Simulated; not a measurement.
# NiSb3: magnetic states

The task, for NiSb3: relax the cell, then find which magnetic order is lowest.

Method: DFT PBE, scalar-relativistic, plane waves, PAW for the base; runs at other levels say so in their headings and inputs.

**1. The structure to begin with**

It takes space group Pm-3m (No. 221, cubic). The conventional cell has a = 4.361 Å, b = 4.361 Å, c = 4.361 Å, α = 90.00°, β = 90.00°, γ = 90.00°. Sb (site symmetry 4/mmm) has 8 Sb at 3.08 Å and 4 Ni at 3.08 Å as nearest neighbours. Ni (site symmetry m-3m) is surrounded by 12 Sb at 3.08 Å.

Structure file:

```
Sb Ni
1.0
     4.36107    0.00000    0.00000
     0.00000    4.36107    0.00000
     0.00000    0.00000    4.36107
Sb Ni
3 1
Direct
  0.00000 0.50000 0.50000
  0.50000 0.00000 0.50000
  0.50000 0.50000 0.00000
  0.00000 0.00000 0.00000
```

This is a hypothetical structure, made by putting the elements on a prototype's sites.

**2. Probe: one point at the start**

Input file input.yaml:

```yaml
crystal:
  lattice:
    - [4.3610711709, 0.0, 0.0]
    - [0.0, 4.3610711709, 0.0]
    - [0.0, 0.0, 4.3610711709]
  atoms:
    - { symbol: Sb, position: [0.0, 0.5, 0.5] }
    - { symbol: Sb, position: [0.5, 0.0, 0.5] }
    - { symbol: Sb, position: [0.5, 0.5, 0.0] }
    - { symbol: Ni, position: [0.0, 0.0, 0.0], spin: 1.0 }
basis:
  ecutwfc: 420
kpoints:
  mp_grid: { grid: [4, 4, 4] }
hamiltonian:
  xc: pbe
scf:
  occupations: { method: gaussian, width: 0.1 }
  lower_state_search: "off"
output:
  forces: true
  stress: true
  eigenvalues: true
  populations: true
magnetization:
  spin_polarized: true
```

Started as:

```
$ dft run input.yaml --threads 1 --pin off --max-ram 2560MiB --backend cpu --events-out ev --progress --plain --runs-dir out
```

The log of the run, cut to the lines that bear on the results:

```text
Warning: RAYON_NUM_THREADS=1 ignored (pool sized by the plan → 1); use --threads N
[...]
Pseudopotentials: kind: paw
Pseudopotential: Sb, paw, valence charge 15, recommended cutoff 420 eV (normal), Sb.paw
Pseudopotential: Ni, paw, valence charge 18, recommended cutoff 420 eV (normal), Ni.paw
Functional definition: PBE
[...]
Crystal: 4 atoms, lattice volume = 82.943 Å³
Basis set: ecut = 420 eV, 1647 PW (Γ), exchange–correlation on 60×60×60 points (8 copies of the dense FFT grid, shifted against one another)
Bands: 39, of which v1, the nominal top of the filled ones, is band 32 counted from 1 (31 counted from 0)
Symmetry: 48 space group operations
Space group: Pm-3m (ITA 221), of the structure as read, at distance tolerance 4.4e-5 Å
Magnetic group: BNS 221.92 (UNI 1594), of the structure as read, at distance tolerance 4.4e-5 Å
k-points: 10 of 64
[...]
Starting moments: Σ|m| = 1 μB on 1 of 4 sites
[...]
SCF iter   1: F=—  HF=-25294.084571 eV  |F-HF|=—  |Δ(HF+E_count)|=         —  Δρ=1.30e-1 (↑4.12e-2 ↓1.30e-1)  dr2=2.26e1  dr2_m=1.55e0  M=0.023 μB ∫|m|=0.144 μB  β_m=0.30  ethr=3.10e-3  ⟨swp⟩=7.4  Hψ=3249  notcnv=0  defer=2
[...]
spin=Collinear: Resta preconditioning applied to the charge; magnetization (m = ρ↑ − ρ↓) channel mixes plain (no charge-response kernel on spin).
[...]
spin=Collinear: Kerker preconditioning applied to the charge; magnetization (m = ρ↑ − ρ↓) channel mixes plain (no charge-response kernel on spin).
[...]
WARN: the starting moments were not kept: the SCF closed with an absolute magnetisation of 4.7e-6 μB, where they sum to 1 μB in size (1 site). That is at most 0.1 of that sum. Measured as dr2_m measures the in/out step, that magnetisation stands 1.0e-12 eV from none, at or under the [...]
SCF converged after 17 iterations
Magnetization: 0.0000 μB (31.5000 up, 31.5000 down)
Absolute magnetization: 0.0000 μB (∫|ρ↑−ρ↓|, with the PAW one-centre terms)
Spin contamination: 0.0000 ħ² per cell (⟨S²⟩ above its minimum at these occupations)
Per-site moments (μB) at R_I (Å): [(7.578173361453243e-7, 1.2720439867494757), (7.578173362464995e-7, 1.2720439867494757), (7.578173360807941e-7, 1.2720439867494757), (-6.889806089773096e-7, 1.2720439867494757)]
Free energy (F): -25291.166289 eV
[...]
E sigma→0 (E₀):  -25291.161946 eV
Entropy (-TS):   -0.008687 eV (-2.172 meV/atom)
Fermi energy:    14.676997 eV
[...]
--- Forces (eV/Å), atoms counted from 1 ---
  atom   1  Sb     0.00000000     0.00000000    -0.00000000
  atom   2  Sb    -0.00000000    -0.00000000    -0.00000000
  atom   3  Sb     0.00000000     0.00000000    -0.00000000
  atom   4  Ni    -0.00000000    -0.00000000    -0.00000000
[...]
--- Stress (GPa, compression-positive) ---
        9.483498      -0.000000       0.000000
       -0.000000       9.483498       0.000000
        0.000000       0.000000       9.483498
  P = ⅓ Tr σ = 9.4835 GPa (94.835 kbar)
--- Band table (eV; the first three rows and the last of 20) ---
[...]
--- Löwdin populations: 4 sites ---
  site symbol       q [e]    m [muB]
     0     Sb     14.9500     0.0000
     1     Sb     14.9500     0.0000
     2     Sb     14.9500     0.0000
     3     Ni     17.7162    -0.0000
  spilling = 0.006885 (of n_electrons = 63.000000)
```

Wall time 7.9 s (1 thread of Arm Neoverse V1, shared host); peak memory 0.36 GiB.

By site:

```csv
atom,Löwdin electrons
Sb1,14.95
Sb2,14.95
Sb3,14.95
Ni4,17.72
```

The Löwdin counts miss 0.43 of the 63 electrons, which the atomic orbitals do not span, so they are no charges.

From the probe: pressure 9.5 GPa, largest force 0.00 eV/Å, gap on this mesh none (metal). With stress or forces this large, a rough relaxation on a coarse mesh goes ahead of the careful one.

**3. Coarse relaxation**

Input file input.yaml:

```yaml
crystal:
  lattice:
    - [4.3610711709, 0.0, 0.0]
    - [0.0, 4.3610711709, 0.0]
    - [0.0, 0.0, 4.3610711709]
  atoms:
    - { symbol: Sb, position: [0.0, 0.5, 0.5] }
    - { symbol: Sb, position: [0.5, 0.0, 0.5] }
    - { symbol: Sb, position: [0.5, 0.5, 0.0] }
    - { symbol: Ni, position: [0.0, 0.0, 0.0] }
basis:
  ecutwfc: 420
kpoints:
  mp_grid: { grid: [6, 6, 6] }
hamiltonian:
  xc: pbe
scf:
  occupations: { method: gaussian, width: 0.1 }
output:
  forces: true
  stress: true
  eigenvalues: true
relax:
  adjacent_minimum: "off"
  f_tol: 0.05
  max_steps: 80
  cell: { stress_tol: 0.5 }
```

Started as:

```
$ dft run input.yaml --threads 1 --pin off --max-ram 2560MiB --backend cpu --events-out ev --progress --plain --runs-dir out
```

The log of the run:

```text
Warning: RAYON_NUM_THREADS=1 ignored (pool sized by the plan → 1); use --threads N
Engine: dft, aarch64-unknown-linux-gnu
[... 4 set-up lines as earlier in the session ...]
  parameter kappa = 0.804
  parameter beta = 0.06672455060314922
  exchange = pbe_x(kappa = kappa, mu = beta*pi^2/3)
  correlation = pbe_c(beta = beta)
Crystal: 4 atoms, lattice volume = 82.943 Å³
Basis set: ecut = 420 eV, 1647 PW (Γ), exchange–correlation on 60×60×60 points (8 copies of the dense FFT grid, shifted against one another)
Bands: 38, of which v1, the nominal top of the filled ones, is band 32 counted from 1 (31 counted from 0)
[... 2 set-up lines as earlier in the session ...]
k-points: 20 of 216
Non-local potential: Sb, projectors of the file, l = 0: 2, l = 1: 2, l = 2: 2, l = 3: 2
Non-local potential: Ni, projectors of the file, l = 0: 3, l = 1: 2, l = 2: 3, l = 3: 1
PAW form: soft (Blöchl's): semilocal exchange-correlation on the pseudo side does not see the compensation charge
PAW one-centre angular grid: Sb, 590 points (default); XC on 64 Gauss nodes
PAW one-centre angular grid: Ni, 590 points (default); XC on 64 Gauss nodes
Initial density: superposition of atomic densities (neutral atoms: chi_scale 0, normalization atom), corrected by the library's trained network
Initial wavefunctions: pseudopotential atomic-orbital guess
Functional: x = pbe(κ = 0.804, μ = 0.2195149727645171), c = pbe(β = 0.06672455060314922)
SCF iter   1: F=—  HF=-25291.074082 eV  |F-HF|=—  |Δ(HF+E_count)|=         —  Δρ=1.38e-2  dr2=1.48e-1  ethr=1.77e-3  ⟨swp⟩=7.3  Hψ=3146  notcnv=0
preconditioner: auto → Resta (q_TF=auto, 2.606 Å⁻¹)  ε∞=3.1  [insulator: Δε(μ)=0.225 eV  Ē_g=20.857 eV  σ=0.100 eV  W_gap=0.53  n_scr=26 (ndim 8)  ℏωp=30.2 eV  f_vac=0.000  D(μ)=3.14/eV (n_scr^D=26)  ε∞_Penn≈3.1]
SCF iter   2: F=—  HF=-25291.066691 eV  |F-HF|=—  |Δ(HF+E_count)|=   7.39e-3  Δρ=4.45e-3  dr2=2.04e-2  ethr=2.35e-4  ⟨swp⟩=1.5  Hψ=932  notcnv=0
SCF iter   3: F=—  HF=-25291.065400 eV  |F-HF|=—  |Δ(HF+E_count)|=   1.29e-3  Δρ=9.32e-4  dr2=8.47e-4  ethr=3.23e-5  ⟨swp⟩=1.1  Hψ=736  notcnv=0
SCF iter   4: F=—  HF=-25291.065392 eV  |F-HF|=—  |Δ(HF+E_count)|=   7.87e-6  Δρ=1.56e-4  dr2=9.48e-6  ethr=1.34e-6  ⟨swp⟩=1.7  Hψ=783  notcnv=0
SCF iter   5: F=—  HF=-25291.065382 eV  |F-HF|=—  |Δ(HF+E_count)|=   1.01e-5  Δρ=2.37e-5  dr2=5.23e-7  ethr=1.50e-8  ⟨swp⟩=2.0  Hψ=976  notcnv=0
SCF iter   6: F=-25291.065382 eV  HF=-25291.065382 eV  |F-HF|=4.23e-9  |Δ(HF+E_count)|=   1.18e-8  Δρ=4.02e-6  dr2=1.41e-8  ethr=1.59e-10  ⟨swp⟩=8.7  Hψ=3395  notcnv=0
SCF 1 converged in 6 iterations: F = -25291.065382 eV  dr2 = 1.41e-8
relax step   1: F+E_penalty+E_count = -25291.06538199 eV  Δ(F+E_penalty+E_count) = +0.000e0 eV  max|allowed force component| = 5.124e-29 eV/Å  Δτ_max = 0.0000 Å  P = +9.995 GPa  Ω = 82.943 Å³  (6 SCF iters, dr2 threshold 1.00e-7 eV, accepted)
Crystal: 4 atoms, lattice volume = 95.674 Å³
Basis set: ecut = 420 eV, 1863 PW (Γ), exchange–correlation on 60×60×60 points (8 copies of the dense FFT grid, shifted against one another)
Initial density: handed on by an earlier stage of this run
Initial wavefunctions: those handed on with the density
SCF iter   1: F=—  HF=-25291.483092 eV  |F-HF|=—  |Δ(HF+E_count)|=         —  Δρ=5.64e-2  dr2=3.45e0  ethr=3.10e-3  ⟨swp⟩=7.7  Hψ=3611  notcnv=0
preconditioner: auto → Kerker (q_TF=auto, 2.545 Å⁻¹)  [metal: Δε(μ)=0.021 eV  Ē_g=6.297 eV  σ=0.100 eV  W_gap=0.12  n_scr=26 (ndim 8)  ℏωp=19.0 eV  f_vac=0.000  D(μ)=6.12/eV (n_scr^D=80)]
SCF iter   2: F=—  HF=-25291.371341 eV  |F-HF|=—  |Δ(HF+E_count)|=   1.12e-1  Δρ=2.83e-2  dr2=1.02e0  ethr=3.10e-3  ⟨swp⟩=1.6  Hψ=937  notcnv=0
SCF iter   3: F=—  HF=-25291.315486 eV  |F-HF|=—  |Δ(HF+E_count)|=   5.59e-2  Δρ=6.18e-3  dr2=5.18e-2  ethr=1.62e-3  ⟨swp⟩=1.0  Hψ=737  notcnv=0  defer=14
SCF iter   4: F=—  HF=-25291.312900 eV  |F-HF|=—  |Δ(HF+E_count)|=   2.59e-3  Δρ=9.40e-4  dr2=6.02e-4  ethr=8.23e-5  ⟨swp⟩=1.4  Hψ=920  notcnv=0  defer=21
SCF iter   5: F=—  HF=-25291.312846 eV  |F-HF|=—  |Δ(HF+E_count)|=   5.44e-5  Δρ=3.17e-4  dr2=9.52e-5  ethr=9.55e-7  ⟨swp⟩=2.0  Hψ=1248  notcnv=0  defer=21
SCF iter   6: F=—  HF=-25291.312745 eV  |F-HF|=—  |Δ(HF+E_count)|=   1.00e-4  Δρ=3.86e-5  dr2=2.11e-6  ethr=1.51e-7  ⟨swp⟩=1.2  Hψ=747  notcnv=0  defer=21
SCF iter   7: F=-25291.312745 eV  HF=-25291.312746 eV  |F-HF|=2.53e-8  |Δ(HF+E_count)|=   3.37e-8  Δρ=1.26e-5  dr2=1.84e-7  ethr=6.35e-10  ⟨swp⟩=10.4  Hψ=3815  notcnv=0
SCF 2 converged in 7 iterations: F = -25291.312745 eV  dr2 = 1.84e-7
relax step   2: F+E_penalty+E_count = -25291.31274548 eV  Δ(F+E_penalty+E_count) = -2.474e-1 eV  max|allowed force component| = 3.399e-29 eV/Å  Δτ_max = 0.0000 Å  P = -2.134 GPa  Ω = 95.674 Å³  energy of the carried Pulay correction = -3.657e-3 eV  (7 SCF iters, dr2 threshold 4.00e-7 eV, accepted)
Crystal: 4 atoms, lattice volume = 93.159 Å³
Basis set: ecut = 420 eV, 1839 PW (Γ), exchange–correlation on 60×60×60 points (8 copies of the dense FFT grid, shifted against one another)
iter 1 solved again at ethr=1.25e-4 eV; its pass at ethr=3.10e-3 eV (dr2=7.86e-2 eV) is discarded
SCF iter   1: F=—  HF=-25291.338860 eV  |F-HF|=—  |Δ(HF+E_count)|=         —  Δρ=8.62e-3  dr2=7.89e-2  ethr=1.25e-4  ⟨swp⟩=1.1  Hψ=4078  notcnv=0
preconditioner: auto → Kerker (q_TF=auto, 2.556 Å⁻¹)  [metal: Δε(μ)=0.043 eV  Ē_g=6.548 eV  σ=0.100 eV  W_gap=0.24  n_scr=26 (ndim 8)  ℏωp=19.2 eV  f_vac=0.000  D(μ)=3.63/eV (n_scr^D=26)]
SCF iter   2: F=—  HF=-25291.335202 eV  |F-HF|=—  |Δ(HF+E_count)|=   3.66e-3  Δρ=3.50e-3  dr2=1.79e-2  ethr=1.25e-4  ⟨swp⟩=1.0  Hψ=760  notcnv=0
SCF iter   3: F=—  HF=-25291.333886 eV  |F-HF|=—  |Δ(HF+E_count)|=   1.32e-3  Δρ=6.58e-4  dr2=8.45e-4  ethr=2.83e-5  ⟨swp⟩=1.0  Hψ=760  notcnv=0
SCF iter   4: F=—  HF=-25291.333849 eV  |F-HF|=—  |Δ(HF+E_count)|=   3.61e-5  Δρ=3.51e-4  dr2=7.25e-5  ethr=1.34e-6  ⟨swp⟩=1.6  Hψ=838  notcnv=0
SCF iter   5: F=—  HF=-25291.333749 eV  |F-HF|=—  |Δ(HF+E_count)|=   1.00e-4  Δρ=6.55e-5  dr2=6.31e-6  ethr=1.15e-7  ⟨swp⟩=2.0  Hψ=1142  notcnv=0
SCF iter   6: F=-25291.333748 eV  HF=-25291.333749 eV  |F-HF|=2.16e-7  |Δ(HF+E_count)|=   3.92e-7  Δρ=1.86e-5  dr2=2.90e-7  ethr=6.35e-10  ⟨swp⟩=5.2  Hψ=3448  notcnv=0
SCF 3 converged in 6 iterations: F = -25291.333748 eV  dr2 = 2.90e-7
relax step   3: F+E_penalty+E_count = -25291.33374842 eV  Δ(F+E_penalty+E_count) = -2.100e-2 eV  max|allowed force component| = 1.634e-29 eV/Å  Δτ_max = 0.0000 Å  P = -0.413 GPa  Ω = 93.159 Å³  energy of the carried Pulay correction = -2.976e-3 eV  (6 SCF iters, dr2 threshold 4.00e-7 eV, accepted)
Basis set: ecut = 420 eV, 1839 PW (Γ), exchange–correlation on 64×64×64 points (8 copies of the dense FFT grid, shifted against one another)
Initial wavefunctions: pseudopotential atomic-orbital guess (no wavefunctions were taken with the density)
iter 1 solved again at ethr=2.75e-7 eV; its pass at ethr=3.10e-3 eV (dr2=1.73e-4 eV) is discarded
SCF iter   1: F=—  HF=-25291.333869 eV  |F-HF|=—  |Δ(HF+E_count)|=         —  Δρ=6.95e-4  dr2=1.09e-5  ethr=2.75e-7  ⟨swp⟩=3.0  Hψ=4908  notcnv=0
preconditioner: auto → Kerker (q_TF=auto, 2.556 Å⁻¹)  [metal: Δε(μ)=0.016 eV  Ē_g=6.524 eV  σ=0.100 eV  W_gap=0.09  n_scr=26 (ndim 8)  ℏωp=19.2 eV  f_vac=0.000  D(μ)=3.91/eV (n_scr^D=26)]
SCF iter   2: F=—  HF=-25291.335470 eV  |F-HF|=—  |Δ(HF+E_count)|=   1.60e-3  Δρ=3.53e-4  dr2=2.94e-6  ethr=1.73e-8  ⟨swp⟩=1.9  Hψ=832  notcnv=0
SCF iter   3: F=—  HF=-25291.336037 eV  |F-HF|=—  |Δ(HF+E_count)|=   5.67e-4  Δρ=1.07e-5  dr2=8.31e-8  ethr=4.67e-9  ⟨swp⟩=2.0  Hψ=935  notcnv=0
SCF iter   4: F=—  HF=-25291.336037 eV  |F-HF|=—  |Δ(HF+E_count)|=   8.63e-8  Δρ=2.76e-6  dr2=1.29e-8  ethr=1.32e-10  ⟨swp⟩=1.6  Hψ=1016  notcnv=0
iter 5 did not close the SCF: its close was put off for the readings that it lacked (scf_convergence_deferred on its scf_iter line)
SCF iter   5: F=-25291.336037 eV  HF=-25291.336037 eV  |F-HF|=1.68e-9  |Δ(HF+E_count)|=   1.19e-9  Δρ=1.26e-6  dr2=2.37e-9  ethr=2.04e-11  ⟨swp⟩=1.9  Hψ=989  notcnv=0
SCF iter   6: F=-25291.336037 eV  HF=-25291.336037 eV  |F-HF|=6.55e-11  |Δ(HF+E_count)|=  5.46e-11  Δρ=3.91e-7  dr2=1.31e-10  ethr=3.76e-12  ⟨swp⟩=2.9  Hψ=2477  notcnv=0
SCF 4 converged in 6 iterations: F = -25291.336037 eV  dr2 = 1.31e-10
relax step   4: F+E_penalty+E_count = -25291.33603738 eV  Δ(F+E_penalty+E_count) = -2.289e-3 eV  max|allowed force component| = 1.604e-29 eV/Å  Δτ_max = 0.0000 Å  P = -0.420 GPa  Ω = 93.159 Å³  stress off target by 4.20e-1 GPa  SCF on the basis re-selected at this cell (its energy is not comparable with the rows above)  (6 SCF iters)
basis re-selected at this cell: Δ(F+E_penalty+E_count) = -2.289e-3 eV, ΔP = -0.007 GPa vs the last step (what re-selecting the basis moved, of the pressure what is left beyond the Pulay correction that the steps carried, after the strain that the cell walked since its last selection, with what the two solves' SCF thresholds leave and, on support functions, any second-order correction that the steps lacked; it is no measure of the basis error at this ecutwfc). The dense FFT grid was sized anew with the basis: this SCF ran on 32×32×32 points, the steps before it on 30×30×30, so part of this shift can come from that change (see relax.cell in the input reference). This SCF's stress stands 4.20e-1 GPa from its target on what of the cell is left free (relax.cell.stress_tol is 5.00e-1 GPa) and its largest allowed force component is 1.60e-29 eV/Å (relax.f_tol is 5.00e-2 eV/Å): within both
SCF converged after 6 iterations
Free energy (F): -25291.336037 eV
Harris-Foulkes:  -25291.336037 eV  (|F-HF|=6.55e-11)
Internal energy: -25291.316468 eV  (E = F + TS)
E sigma→0 (E₀):  -25291.326252 eV
Entropy (-TS):   -0.019570 eV (-4.892 meV/atom)
Fermi energy:    12.280479 eV
--- Per-component energies (eV) ---
  E_band       = -786.120485
  E_kinetic    = 903.486594
  E_local      = -8628.628502  (includes V_loc(G=0)·N_el)
  E_nonlocal   = 1733.017943
  E_hartree    = 3812.795777
  E_xc         = -498.166639
  E_vxc        = -395.291678  (∫ρ·V_xc dr)
  E_paw        = -15364.275160  (= ΣΔE_a)
  E_vpaw       = -2024.297942  (= ΣTr[D̂ρ^β])
  E_aug_tail   = 0.000534  (compensation charges beyond the density's cutoff)
  E_ewald      = -7249.547014
  E_smearing   = -0.019570  (= −TS)
  E_closure    = 0.000000  (closes the sum)
  Σ components = -25291.336037   (vs F -25291.336037, Δ=0.00e0)
--- Forces (eV/Å), atoms counted from 1 ---
  atom   1  Sb     0.00000000    -0.00000000    -0.00000000
  atom   2  Sb    -0.00000000     0.00000000    -0.00000000
  atom   3  Sb     0.00000000     0.00000000    -0.00000000
  atom   4  Ni     0.00000000     0.00000000    -0.00000000
  max |Σ_I F_I| component: 1.58e-29 eV/Å
--- Stress (GPa, compression-positive) ---
       -0.420459      -0.000000      -0.000000
       -0.000000      -0.420459      -0.000000
       -0.000000      -0.000000      -0.420459
  P = ⅓ Tr σ = -0.4205 GPa (-4.205 kbar)
--- Band table (eV; the first three rows and the last of 20) ---
  k-point 0: bands = ["-90.1020", "-50.5341", "-50.5341", "-50.5341", "-17.1835", "-17.1835", "-17.1835", "-17.1647", "-17.1033", "-17.1033", "-17.0574", "-17.0574", "-17.0547", "-17.0547", "-17.0547", "-17.0049", "-17.0006", "-17.0006", "-17.0006", "-0.7127", "5.0823", "5.0823", "7.7136", "7.7136", "7.7136", "11.1566", "11.1566", "11.1566", "11.3268", "11.3268", "11.5677", "13.3058", "13.3058", "13.3058", "15.2283", "15.2283", "15.2283", "18.4850"]
  k-point 1: bands = ["-90.1020", "-50.5341", "-50.5341", "-50.5341", "-17.1824", "-17.1718", "-17.1718", "-17.1581", "-17.1027", "-17.0973", "-17.0632", "-17.0573", "-17.0558", "-17.0550", "-17.0550", "-17.0129", "-17.0129", "-17.0104", "-17.0006", "-0.5248", "4.1156", "5.1646", "7.8890", "7.8890", "8.5031", "10.9876", "11.0713", "11.0713", "11.1613", "11.3487", "12.2913", "13.0038", "13.0038", "13.1236", "14.1797", "14.8599", "14.8599", "18.5826"]
  k-point 2: bands = ["-90.1020", "-50.5341", "-50.5341", "-50.5341", "-17.1802", "-17.1414", "-17.1395", "-17.1395", "-17.1016", "-17.0822", "-17.0784", "-17.0584", "-17.0584", "-17.0579", "-17.0571", "-17.0435", "-17.0435", "-17.0247", "-17.0006", "0.0082", "2.6567", "5.3487", "8.3424", "8.3424", "9.5875", "10.3116", "10.8524", "10.8524", "11.1709", "11.3807", "12.0741", "12.0741", "12.5236", "12.9466", "14.3767", "15.0966", "15.0966", "18.8310"]
  k-point 19: bands = ["-90.1020", "-50.5341", "-50.5341", "-50.5341", "-17.1400", "-17.1400", "-17.1400", "-17.1285", "-17.1285", "-17.1285", "-17.0999", "-17.0634", "-17.0634", "-17.0634", "-17.0402", "-17.0402", "-17.0083", "-17.0083", "-17.0083", "3.0164", "3.0164", "3.0164", "5.6083", "7.2125", "7.2125", "7.2125", "10.6792", "11.3254", "11.3254", "11.4474", "11.4474", "11.4474", "16.7630", "16.7630", "17.2939", "17.2939", "17.2939", "21.6428"]
--- Relaxed structure (3 steps of the walk, 3 accepted, 1 SCFs on fresh bases) ---
  F+E_penalty+E_count = -25291.33603738 eV   max|allowed force component| = 1.604e-29 eV/Å   (the final SCF, on the basis selected at the relaxed cell)
  cell:  # Å, volume = 93.1594 Å³
    - [4.533241119761612, 1.8296334471678737e-33, 6.419766481290786e-34]
    - [1.701238117542058e-33, 4.533241119761612, 1.925929944387236e-34]
    - [3.851859888774472e-34, 1.925929944387236e-34, 4.533241119761612]
  atoms:
    - { symbol: Sb, position: [4.600193270827799e-36, 0.5, 0.5] }
    - { symbol: Sb, position: [0.5, -5.9802512520968674e-36, 0.5] }
    - { symbol: Sb, position: [0.5, 0.5, -1.8400773083404443e-36] }
    - { symbol: Ni, position: [-5.796243521261242e-35, 5.060212597931745e-36, 6.903354821486546e-48] }
```

Run time: 16 s. Hardware: 1 thread of Arm Neoverse V1, shared host; peak memory 0.38 GiB.

The steps of the relaxation:

```csv
step,E - E(step 1) (eV/cell),largest force component (eV/Å),pressure (GPa),volume (Å³)
1,0.0000,0.0000,9.99,82.94
2,-0.2474,0.0000,-2.13,95.67
3,-0.2684,0.0000,-0.41,93.16
4,-0.2707,0.0000,-0.42,93.16
```

Step 1 is the start. Step 4 repeats the geometry before it on a plane-wave basis chosen anew for that cell, so its energy need not be comparable with the rows above.

|  | before | after | change |
| --- | --- | --- | --- |
| a (Å) | 4.361 | 4.533 | +3.9 % |
| b (Å) | 4.361 | 4.533 | +3.9 % |
| c (Å) | 4.361 | 4.533 | +3.9 % |
| volume (Å³/atom) | 20.74 | 23.29 | +12.3 % |
| shortest distance (Å) | 3.084 | 3.205 | +3.9 % |
| space group (0.01 Å) | Pm-3m | Pm-3m | same |

The run keeps the 48 symmetry operations of the start, so it could not have lowered the symmetry.

(Part 1 of 2 ends here.)
